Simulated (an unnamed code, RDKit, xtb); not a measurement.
# Isomers of C2H7BrOSi, a sample narrowed down, part 2 of 2

A sample of isomers of C2H7BrOSi is drawn. Aim: find which of them has the lowest free energy at 298.15 K, then its properties. The sample is small against all isomers, and the most stable one of this formula need not be in it.

xtb, the unnamed code and PySCF; isolated molecules. Earlier steps stand in the parts before.

## 10. c066a at MP2/def2-TZVPP

Input file input.yaml:

```yaml
crystal:
  periodic: [false, false, false]
  atoms:
    - symbol: C
      position_ang: [-0.355784, -2.391259, 0.436593]
    - symbol: C
      position_ang: [-0.190843, -1.093120, -0.328075]
    - symbol: Br
      position_ang: [-0.707374, 2.619794, -0.386994]
    - symbol: O
      position_ang: [-1.471303, -0.506742, -0.535532]
    - symbol: Si
      position_ang: [-1.777490, 0.893815, -1.352902]
    - symbol: H
      position_ang: [-0.985928, -3.095661, -0.127847]
    - symbol: H
      position_ang: [0.624561, -2.861150, 0.613092]
    - symbol: H
      position_ang: [-0.835511, -2.204673, 1.409545]
    - symbol: H
      position_ang: [0.300590, -1.276900, -1.302804]
    - symbol: H
      position_ang: [0.450072, -0.389461, 0.233552]
    - symbol: H
      position_ang: [-1.285697, 0.830691, -2.755447]
    - symbol: H
      position_ang: [-3.234160, 1.132984, -1.268709]
basis:
  gaussian: {orbitals: def2-TZVPP}
correlation: {method: mp2, frozen_orbitals: {H: 0, Br: 9, C: 1, Si: 5, O: 1}}
```

Run with:

```bash
dft run input.yaml --threads 2 --pin off --max-ram 4350MiB --events-out events.jsonl --progress --plain --runs-dir runs
```

The log of the run:

```text
Warning: RAYON_NUM_THREADS=2 ignored (pool sized by the plan → 2); use --threads N
Functional definition: HF
  name "HF"
  exchange = exact_x
  correlation = 0
1683 factors; integrals over basis functions are off by at most 9.8e-4 eV
mean field evaluation 1: about -82070.8963 eV, gradient 3.8e1 eV
mean field evaluation 2: about -82071.1925 eV, gradient 3.8e1 eV
mean field evaluation 4: about -82074.6806 eV, gradient 4.7e0 eV
mean field evaluation 8: about -82074.7508 eV, gradient 2.7e-1 eV
mean field -82074.75106943 eV, -3016.1914695371 hartree, gradient 5.4e-6 eV, S^2 0.000000; 0 other end points of the search recorded, 0 dependent functions left out
17 core orbitals not correlated: weight in the atoms' cores, before any rotation towards them, 1.000 or more for the frozen orbitals, at most 0.000 for the correlated occupied ones
reference -82074.75106943 eV, -3016.1914695371 hartree; 21, 21 occupied and 243, 243 virtual orbitals, 1683 factors
second order -26.73812769 eV of doubles, -0.00000000 eV of singles
Total energy: -82101.48919712 eV, -3017.1740776060 hartree
```

It took 11 s on 2 threads of Arm Neoverse V1, shared host; peak memory 0.79 GiB.

## 11. c834a at CCSD(T)/def2-SVP

Input file input.yaml:

```yaml
basis:
  gaussian:
    orbitals: def2-SVP
crystal:
  periodic: [false, false, false]
  atoms:
    - {symbol: C, position_ang: [-1.340924, -1.865097, -2.502431]}
    - {symbol: C, position_ang: [-0.686896, -0.558415, -2.907871]}
    - {symbol: Br, position_ang: [-1.637085, 1.000914, -2.171245]}
    - {symbol: O, position_ang: [-1.214698, -2.138089, -1.135160]}
    - {symbol: Si, position_ang: [-2.265201, -1.747165, 0.107686]}
    - {symbol: H, position_ang: [-1.810805, -0.551866, 0.867482]}
    - {symbol: H, position_ang: [-2.287068, -2.916732, 1.029552]}
    - {symbol: H, position_ang: [-3.631527, -1.513840, -0.447427]}
    - {symbol: H, position_ang: [-0.825363, -2.670057, -3.059536]}
    - {symbol: H, position_ang: [-2.399161, -1.867418, -2.826678]}
    - {symbol: H, position_ang: [0.339798, -0.495280, -2.526072]}
    - {symbol: H, position_ang: [-0.690803, -0.433178, -3.998586]}
correlation:
  method: ccsd_t
  frozen_orbitals: {H: 0, Br: 9, C: 1, Si: 5, O: 1}
```

Run with:

```bash
dft run input.yaml --threads 2 --pin off --max-ram 4350MiB --events-out events.jsonl --progress --plain --runs-dir runs
```

The log of the run, cut to the lines that bear on the results:

```text
Warning: RAYON_NUM_THREADS=2 ignored (pool sized by the plan → 2); use --threads N
Functional definition: HF
  name "HF"
[...]
1254 factors; integrals over basis functions are off by at most 1.3e-3 eV
[...]
mean field -82056.57208262 eV, -3015.5234040941 hartree, gradient 6.5e-6 eV, S^2 0.000000; 0 other end points of the search recorded, 0 dependent functions left out
17 core orbitals not correlated: weight in the atoms' cores, before any rotation towards them, 1.000 or more for the frozen orbitals, at most 0.000 for the correlated occupied ones
reference -82056.57208262 eV, -3015.5234040941 hartree; 21, 21 occupied and 89, 89 virtual orbitals, 1254 factors
second order -21.73245910 eV of doubles, -0.00000000 eV of singles
cycle   1  -22.41437663 eV  change   -6.8e-1 eV  update   1.0e-1
[...]
cycle   8  -23.10984111 eV  change    3.4e-5 eV  update   4.3e-5
perturbative correction -0.59923935 eV, -0.0220216399 hartree
Total energy: -82080.28116308 eV, -3016.3946967304 hartree
```

Run time: 29 s. Hardware: 2 threads of Arm Neoverse V1, shared host; peak memory 0.78 GiB.

## 12. The ranking

Energies in kcal/mol from c066a; G adds the thermal terms to the CCSD(T)/def2-SVP + MP2/def2-TZVPP - MP2/def2-SVP energy.

| label | SMILES | spin | B3LYP-D3(BJ)/def2-SVP | HF/def2-SVP | MP2/def2-SVP | CCSD(T)/def2-SVP + MP2/def2-TZVPP - MP2/def2-SVP | G | share at equilibrium | T1 |
| --- | --- | --- | --- | --- | --- | --- | --- | --- | --- |
| c066a | CCO[SiH2]Br | singlet | 0.0 | 0.0 | 0.0 | 0.0 | 0.0 | 100.0 % | 0.009 |
| c834a | [SiH3]OCCBr | singlet | 36.0 | 40.0 | 39.0 | 37.3 | 35.5 | < 0.1 % | 0.009 |
| c066at | [Br].[CH3][CH2][O][SiH2] ‡ | triplet | 91.2 | 88.7 | 102.4 | 103.1 | 99.3 | < 0.1 % | 0.014 |

‡ marks the bonded skeleton alone, with all bonds drawn single: no Lewis structure was assigned that passes a check against the bond lengths.

Lowest found: c066a, `CCO[SiH2]Br`, a singlet. Bond lengths: C1–C2 1.516 Å, C2–O4 1.424 Å, Br3–Si5 2.249 Å, O4–Si5 1.650 Å, C1–H6 1.101 Å, C1–H7 1.101 Å, C1–H8 1.101 Å, C2–H9 1.107 Å, C2–H10 1.105 Å, Si5–H11 1.488 Å, Si5–H12 1.479 Å. Some angles: C1–C2–O4 109.2°, C2–O4–Si5 126.1°, Br3–Si5–O4 110.5°, C1–C2–H9 110.5°, C1–C2–H10 110.6°, O4–C2–H9 109.8°, O4–C2–H10 109.5°, C2–C1–H6 110.6°, C2–C1–H7 110.5°, C2–C1–H8 110.4°.

```xyz
12

C    -0.3558   -2.3913    0.4366
C    -0.1908   -1.0931   -0.3281
Br   -0.7074    2.6198   -0.3870
O    -1.4713   -0.5067   -0.5355
Si   -1.7775    0.8938   -1.3529
H    -0.9859   -3.0957   -0.1278
H     0.6246   -2.8611    0.6131
H    -0.8355   -2.2047    1.4095
H     0.3006   -1.2769   -1.3028
H     0.4501   -0.3895    0.2336
H    -1.2857    0.8307   -2.7554
H    -3.2342    1.1330   -1.2687
```

## 13. Results

What follows sums up all 2 parts.

| quantity | value |
| --- | --- |
| lowest structure found | CCO[SiH2]Br, singlet |
| next finalist | [SiH3]OCCBr, singlet, 35.5 kcal/mol higher in G |
| share at equilibrium, among the finalists | 100.0 % |
| funnel | 12 starts, 12 minima at GFN2-xTB, 6 screening runs, 3 relaxed, 3 ranked |

The search ends on `CCO[SiH2]Br`. Among the finalists first place is clear (35.5 kcal/mol); structures outside the list aren't covered. B3LYP-D3(BJ)/def2-SVP, HF/def2-SVP and MP2/def2-SVP already put its bonding pattern lowest among the structures in one piece. The search is not exhaustive (a finite list of starts, one conformer a finalist), so a lower isomer can't be ruled out. Only 4 drawn patterns were tried, so whole families of isomers are missing, and the result ranks this sample alone. The lowest isomer need not be the one that is made and kept in a bottle, which depends on barriers.
